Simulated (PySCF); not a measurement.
# ethyl methyl carbonate (C₄H₈O₃): a tour of settings

Which settings matter for ethyl methyl carbonate (C₄H₈O₃) (`CCOC(=O)OC`), and how do bad ones show?

Computed with PySCF 2.14.0, with density-fitted response routines of our own, on a single molecule in the gas phase. Atoms count from 0, in the outputs and in this text.

## (1) The starting structure

15 atoms, charge 0, multiplicity 1; geometry from: GFN2-xTB.

Bonds of the start (Å): C0–C1 1.52, C1–O2 1.43, O2–C3 1.33, C3–O4 1.20, C3–O5 1.33, O5–C6 1.42, C0–H7 1.09, C0–H8 1.09, C0–H9 1.09, C1–H10 1.09, C1–H11 1.09, C6–H12 1.09, C6–H13 1.09, C6–H14 1.09.

## (2) Excited states and response: LDA/pcseg-1

The job: settings as JSON, then the geometry in Å.

```
{"job": {"kind": "uv", "xc": "LDA", "basis": "pcseg-1", "nstates": 6, "ntriplets": 2, "tda": false}, "charge": 0, "multiplicity": 1}
C     -2.204290     0.799847     0.512431
C     -1.707462    -0.603032     0.196243
O     -0.354422    -0.793109     0.619566
C      0.588025    -0.305316    -0.182818
O      0.407053     0.248297    -1.230540
O      1.778046    -0.555801     0.366823
C      2.913657    -0.096047    -0.354638
H     -3.252864     0.882397     0.241614
H     -1.635307     1.532991    -0.053655
H     -2.092405     1.006072     1.573874
H     -1.774841    -0.796992    -0.879018
H     -2.274419    -1.354745     0.748106
H      2.726187    -0.140994    -1.428824
H      3.737558    -0.749697    -0.078334
H      3.141070     0.934119    -0.072742
```

Level: TDDFT LDA/pcseg-1, vertical, gas phase, core orbitals frozen in the response.

On the command line:

```sh
OMP_NUM_THREADS=1 python probes_run.py task.json out
```

One launch serves the whole session: the jobs run in the order shown.

Output:

```text
coarse grid: 12568 points
cycle   1  E = -379.5132559419  dE =  9.795e-01  |g| = 9.942e-01  |ddm| = 3.739e+00
cycle   2  E = -378.8786477091  dE =  6.346e-01  |g| = 2.067e+00  |ddm| = 2.193e+00
cycle   3  E = -379.6614303619  dE = -7.828e-01  |g| = 4.805e-01  |ddm| = 1.678e+00
cycle   4  E = -379.7058903814  dE = -4.446e-02  |g| = 1.205e-01  |ddm| = 4.489e-01
cycle   5  E = -379.7081212254  dE = -2.231e-03  |g| = 4.220e-02  |ddm| = 9.495e-02
cycle   6  E = -379.7085108239  dE = -3.896e-04  |g| = 9.998e-03  |ddm| = 3.735e-02
cycle   7  E = -379.7085315857  dE = -2.076e-05  |g| = 2.819e-03  |ddm| = 9.540e-03
cycle   8  E = -379.7085332723  dE = -1.687e-06  |g| = 7.666e-04  |ddm| = 2.971e-03
final grid: 121432 points
cycle   9  E = -379.8039065640  dE = -4.713e-05  |g| = 5.115e-03  |ddm| = 2.556e-02
cycle  10  E = -379.8038972860  dE =  9.278e-06  |g| = 8.186e-03  |ddm| = 9.906e-03
cycle  11  E = -379.8039123251  dE = -1.504e-05  |g| = 1.672e-03  |ddm| = 6.513e-03
cycle  12  E = -379.8039128371  dE = -5.120e-07  |g| = 4.594e-04  |ddm| = 1.538e-03
cycle  13  E = -379.8039128745  dE = -3.738e-08  |g| = 1.613e-04  |ddm| = 4.461e-04
cycle  14  E = -379.8039128791  dE = -4.692e-09  |g| = 5.060e-05  |ddm| = 1.502e-04
cycle  15  E = -379.8039128796  dE = -4.616e-10  |g| = 1.214e-05  |ddm| = 4.704e-05
converged SCF energy = -379.8039128796

Static polarisability (au): isotropic 55.049, principal 44.864 48.352 71.931

Singlet excitations
state   eV       nm        f      main configurations
  1   6.9202    179.2   0.00062   H->L 0.98
  2   7.5957    163.2   0.00183   H->L+1 0.78, H-1->L 0.20
  3   7.8456    158.0   0.26772   H-1->L 0.59, H->L+1 0.19
  4   7.9987    155.0   0.01059   H->L+2 0.86, H-2->L 0.10
  5   8.0778    153.5   0.00995   H-1->L+1 0.88
  6   8.1932    151.3   0.00175   H-2->L+1 0.66, H-3->L 0.12, H-2->L 0.10

Triplet excitations (Tamm-Dancoff, eV): 6.5194 6.8570
```

It took 14 s on 1 thread of Arm Neoverse V1, shared host; peak memory 0.4 GiB.

The orbitals next to the gap, with their largest atomic shares:

| orbital | eV | atoms |
| --- | --- | --- |
| HOMO−3 | -8.26 | C1 19 %, O2 17 %, H10 12 % |
| HOMO−2 | -7.45 | O4 45 %, O2 20 %, O5 17 % |
| HOMO−1 | -7.27 | O5 36 %, O2 30 %, C0 6 % |
| HOMO | -6.84 | O4 66 %, O2 12 %, O5 11 % |
| LUMO | -0.13 | C3 48 %, O4 24 %, O5 10 % |
| LUMO+1 | 0.74 | H7 11 %, H11 10 %, H14 10 % |
| LUMO+2 | 1.14 | H14 16 %, H13 15 %, C6 14 % |

With each of the 6 states as a Gaussian band of 0.4 eV half-width at 1/e, the curve within the window shown has maxima at 158 nm (ε 12,000) L/(mol cm). Beyond the last state computed it falls off for lack of states. The curve at chosen wavelengths:

| nm | ε (L/mol/cm) |
| --- | --- |
| 146 | 1059 |
| 148 | 2300 |
| 150 | 4248 |
| 152 | 6726 |
| 154 | 9213 |
| 156 | 11011 |
| 158 | 11585 |
| 160 | 10820 |
| 162 | 9044 |
| 164 | 6818 |
| 166 | 4673 |
| 168 | 2933 |
| 170 | 1700 |
| 172 | 919 |
| 174 | 470 |
| 176 | 234 |
| 178 | 118 |
| 180 | 64 |
| 182 | 39 |
| 184 | 26 |
| 186 | 19 |
| 188 | 14 |
| 190 | 10 |
| 192 | 7 |
| 194 | 4 |
| 196 | 3 |

Further results of this job:

| property | computed |
| --- | --- |
| dipole moment (D) | 0.30 |
| polarisability (Å³) | 8.16 |
| HOMO–LUMO gap (eV) | 6.71 |
| −ε(HOMO) (eV) | 6.84 |

## (3) J couplings: PBE0/Sadlej pVTZ

Same as in step 2 but for these lines:

```diff
@@ -1,2 +1,2 @@
-{"job": {"kind": "uv", "xc": "LDA", "basis": "pcseg-1", "nstates": 6, "ntriplets": 2, "tda": false}, "charge": 0, "multiplicity": 1}
+{"job": {"kind": "j", "xc": "PBE0", "basis": "Sadlej pVTZ", "scf": {"damp": 2.0, "max_cycle": 84}}, "charge": 0, "multiplicity": 1}
 C     -2.204290     0.799847     0.512431
```

With the program's defaults for keys left out, this is: PBE0/Sadlej pVTZ indirect spin-spin coupling, non-relativistic, gas phase.

Output:

```text
damping 2.00 in the first 6 cycles
final grid: 121432 points
cycle   1  E = -382.4288927237  dE =  1.136e+00  |g| = 9.544e-01  |ddm| = 1.282e+01
cycle   2  E = -380.9413278157  dE =  1.488e+00  |g| = 2.910e+00  |ddm| = 3.878e+00
cycle   3  E = -372.6641454675  dE =  8.277e+00  |g| = 6.601e+00  |ddm| = 3.888e+01
cycle   4  E = -322.1901855922  dE =  5.047e+01  |g| = 1.383e+01  |ddm| = 3.255e+02
cycle   5  E = -236.7305414803  dE =  8.546e+01  |g| = 1.700e+01  |ddm| = 3.902e+02
cycle   6  E = -282.7055835693  dE = -4.598e+01  |g| = 1.349e+01  |ddm| = 6.229e+02
cycle   7  E = -312.6969032788  dE = -2.999e+01  |g| = 1.153e+01  |ddm| = 4.325e+02
cycle   8  E = -320.2000499075  dE = -7.503e+00  |g| = 1.480e+01  |ddm| = 1.511e+02
cycle   9  E = -373.1617384563  dE = -5.296e+01  |g| = 4.145e+00  |ddm| = 9.971e+01
cycle  10  E = -338.2753170153  dE =  3.489e+01  |g| = 9.310e+00  |ddm| = 3.911e+01
cycle  11  E = -380.4089889571  dE = -4.213e+01  |g| = 3.063e+00  |ddm| = 3.426e+01
cycle  12  E = -370.4006787549  dE =  1.001e+01  |g| = 4.341e+00  |ddm| = 1.677e+01
cycle  13  E = -382.4731846167  dE = -1.207e+01  |g| = 6.177e-01  |ddm| = 1.747e+01
cycle  14  E = -382.5637882362  dE = -9.060e-02  |g| = 3.962e-01  |ddm| = 2.039e+00
cycle  15  E = -382.5927725813  dE = -2.898e-02  |g| = 1.836e-01  |ddm| = 8.998e-01
cycle  16  E = -382.6002657949  dE = -7.493e-03  |g| = 9.013e-02  |ddm| = 5.452e-01
cycle  17  E = -382.6018448155  dE = -1.579e-03  |g| = 2.637e-02  |ddm| = 1.750e-01
cycle  18  E = -382.6019828802  dE = -1.381e-04  |g| = 1.051e-02  |ddm| = 7.037e-02
cycle  19  E = -382.6020047012  dE = -2.182e-05  |g| = 2.319e-03  |ddm| = 1.819e-02
cycle  20  E = -382.6020056743  dE = -9.731e-07  |g| = 9.705e-04  |ddm| = 7.587e-03
cycle  21  E = -382.6020058403  dE = -1.660e-07  |g| = 2.331e-04  |ddm| = 1.558e-03
cycle  22  E = -382.6020058515  dE = -1.117e-08  |g| = 5.557e-05  |ddm| = 5.793e-04
cycle  23  E = -382.6020058521  dE = -6.287e-10  |g| = 2.287e-05  |ddm| = 2.304e-04
converged SCF energy = -382.6020058521

Indirect spin-spin couplings (Hz)
  i      j    bonds     total        FC       PSO       DSO        SD
  0 C    1 C    1     32.116    32.663    -0.757     0.210         -
  0 C    2 O    2     -0.864    -0.986     0.133    -0.010         -
  0 C    3 C    3     -0.020    -0.020    -0.015     0.016         -
  0 C    4 O    4     -0.253    -0.335     0.089    -0.006         -
  0 C    7 H    1    113.350   111.764     0.908     0.677         -
  0 C    8 H    1    117.547   116.129     0.666     0.752         -
  0 C    9 H    1    114.396   112.875     0.805     0.716         -
  0 C   10 H    2     -2.581    -2.453     0.012    -0.139         -
  0 C   11 H    2     -2.353    -2.188     0.032    -0.197         -
  1 C    2 O    1     22.139    23.362    -1.072    -0.151         -
  1 C    3 C    2     -1.472    -1.262    -0.232     0.022         -
  1 C    4 O    3     -1.516    -1.705     0.199    -0.010         -
  1 C    5 O    3     -1.484    -1.595     0.057     0.054         -
  1 C    6 C    4      0.546     0.583     0.046    -0.083         -
  1 C    7 H    2      0.212     0.188     0.116    -0.092         -
  1 C    8 H    2     -6.715    -6.582    -0.073    -0.060         -
  1 C    9 H    2     -6.796    -6.652    -0.046    -0.098         -
  1 C   10 H    1    131.360   130.611    -0.320     1.068         -
  1 C   11 H    1    135.341   134.618    -0.272     0.995         -
  2 O    3 C    1     19.954    14.451     5.722    -0.219         -
  2 O    6 C    3     -1.654    -1.766     0.055     0.058         -
  2 O    7 H    3     -6.880    -7.087    -0.019     0.226         -
  2 O    8 H    3     -1.390    -1.378    -0.005    -0.007         -
  2 O    9 H    3     -1.147    -1.054    -0.029    -0.064         -
  2 O   10 H    2     -0.584    -0.129    -0.496     0.040         -
  2 O   11 H    2    -13.053   -12.560    -0.467    -0.026         -
  2 O   12 H    4      0.592     0.396     0.003     0.193         -
  3 C    4 O    1     30.065    20.728     9.504    -0.167         -
  3 C    5 O    1     19.647    14.233     5.628    -0.214         -
  3 C    6 C    2     -1.466    -1.239    -0.228     0.001         -
  3 C    7 H    4     -0.252    -0.128     0.155    -0.279         -
  3 C    9 H    4     -0.154    -0.139     0.032    -0.047         -
  3 C   10 H    3      2.823     3.021    -0.424     0.226         -
  3 C   11 H    3      8.899     9.078     0.277    -0.456         -
  3 C   12 H    3      3.690     3.929    -0.451     0.211         -
  3 C   13 H    3      8.033     8.222     0.270    -0.459         -
  3 C   14 H    3      0.037     0.213    -0.082    -0.095         -
  4 O    6 C    3     -1.972    -2.192     0.222    -0.002         -
  4 O    8 H    5     -0.263    -0.200     0.155    -0.219         -
  4 O   11 H    4      0.185    -0.016    -0.038     0.238         -
  4 O   14 H    4      0.192     0.032     0.124     0.035         -
  5 O    6 C    1     21.352    22.745    -1.265    -0.128         -
  5 O    7 H    5     -0.722    -0.769    -0.121     0.168         -
  5 O   10 H    4      0.488     0.320    -0.015     0.184         -
  5 O   11 H    4     -0.210    -0.258    -0.136     0.184         -
  5 O   12 H    2     -0.861    -0.254    -0.700     0.094         -
  5 O   13 H    2    -11.950   -11.349    -0.637     0.036         -
  5 O   14 H    2     -2.890    -2.428    -0.542     0.080         -
  6 C   12 H    1    130.952   130.298    -0.194     0.847         -
  6 C   13 H    1    135.252   134.555    -0.068     0.765         -
  6 C   14 H    1    132.879   132.160    -0.080     0.798         -
  7 H    8 H    2    -14.070   -13.567     2.012    -2.515         -
  7 H    9 H    2    -13.492   -12.972     2.130    -2.649         -
  7 H   10 H    3      1.271     1.313     0.331    -0.373         -
  7 H   11 H    3      1.821     1.889     0.395    -0.463         -
  7 H   12 H    7     -0.212    -0.013     0.604    -0.802         -
  7 H   13 H    7     -0.249    -0.014     0.701    -0.936         -
  7 H   14 H    7     -0.166     0.015     0.526    -0.707         -
  8 H    9 H    2    -11.887   -11.412     1.922    -2.397         -
  8 H   10 H    3      3.744     3.774     0.072    -0.102         -
  8 H   11 H    3     10.293    11.167     1.909    -2.783         -
  8 H   13 H    7     -0.210    -0.001     0.611    -0.819         -
  9 H   10 H    3      9.820    10.675     1.891    -2.746         -
  9 H   11 H    3      3.147     3.255     0.357    -0.466         -
  9 H   12 H    7     -0.208    -0.005     0.604    -0.807         -
  9 H   13 H    7     -0.189    -0.002     0.564    -0.750         -
 10 H   11 H    2    -10.840   -10.294     1.513    -2.059         -
 10 H   13 H    6     -0.276    -0.014     0.746    -1.009         -
 10 H   14 H    6     -0.188     0.068     0.745    -1.001         -
 11 H   12 H    6     -0.296    -0.010     0.807    -1.093         -
 11 H   13 H    6     -0.183     0.066     0.738    -0.987         -
 11 H   14 H    6     -0.299    -0.012     0.832    -1.120         -
 12 H   13 H    2    -11.305   -10.652     1.897    -2.550         -
 12 H   14 H    2    -11.737   -11.206     1.748    -2.279         -
 13 H   14 H    2    -10.615    -9.980     1.992    -2.626         -
```

Run time: 58 s. Hardware: 1 thread of Arm Neoverse V1, shared host; peak memory 0.92 GiB.

Despite a damping factor outside the range 0 to 1, the SCF converged in 23 cycles.

This basis has no tight s functions, so the Fermi-contact terms are rough.

Couplings of 1 Hz or more, nine at most for each number of bonds, with means over like pairs (isotopes 13C, 1H, 17O):

| pair | bonds | J (Hz) | Fermi contact (Hz) | dihedral (°) |
| --- | --- | --- | --- | --- |
| C1–H10 | 1 | 133.4 | 132.6 | – |
| C6–H12 | 1 | 133.0 | 132.3 | – |
| C0–H7 | 1 | 115.1 | 113.6 | – |
| C0–C1 | 1 | 32.1 | 32.7 | – |
| C3–O4 | 1 | 30.1 | 20.7 | – |
| C1–O2 | 1 | 22.1 | 23.4 | – |
| O5–C6 | 1 | 21.4 | 22.7 | – |
| O2–C3 | 1 | 20.0 | 14.5 | – |
| C3–O5 | 1 | 19.6 | 14.2 | – |
| H7–H8 | 2 | -13.1 | -12.7 | – |
| H12–H13 | 2 | -11.2 | -10.6 | – |
| H10–H11 | 2 | -10.8 | -10.3 | – |
| O2–H10 | 2 | -6.8 | -6.3 | – |
| O5–H12 | 2 | -5.2 | -4.7 | – |
| C1–H7 | 2 | -4.4 | -4.3 | – |
| C0–H10 | 2 | -2.5 | -2.3 | – |
| C1–C3 | 2 | -1.5 | -1.3 | – |
| C3–C6 | 2 | -1.5 | -1.2 | – |
| C3–H10 | 3 | 5.9 | 6.0 | – |
| H7–H10 | 3 | 5.0 | 5.3 | – |
| C3–H12 | 3 | 3.9 | 4.1 | – |
| O2–H7 | 3 | -3.1 | -3.2 | – |
| O4–C6 | 3 | -2.0 | -2.2 | 1 |
| O2–C6 | 3 | -1.7 | -1.8 | -180 |
| C1–O4 | 3 | -1.5 | -1.7 | -2 |
| C1–O5 | 3 | -1.5 | -1.6 | 179 |

The spin-dipole term was not solved, so all couplings lack that part.

The response was solved for the nuclei of C, H alone, so couplings that need other nuclei can be missing.

Quadrupole couplings from the field gradients of the same density:

| atom | isotope | eQq/h (MHz) | η |
| --- | --- | --- | --- |
| O5 | 17O | -10.4 | 0.52 |
| O2 | 17O | -10.1 | 0.51 |
| O4 | 17O | 8.237 | 0.28 |

(Continued in part 2 of 2.)
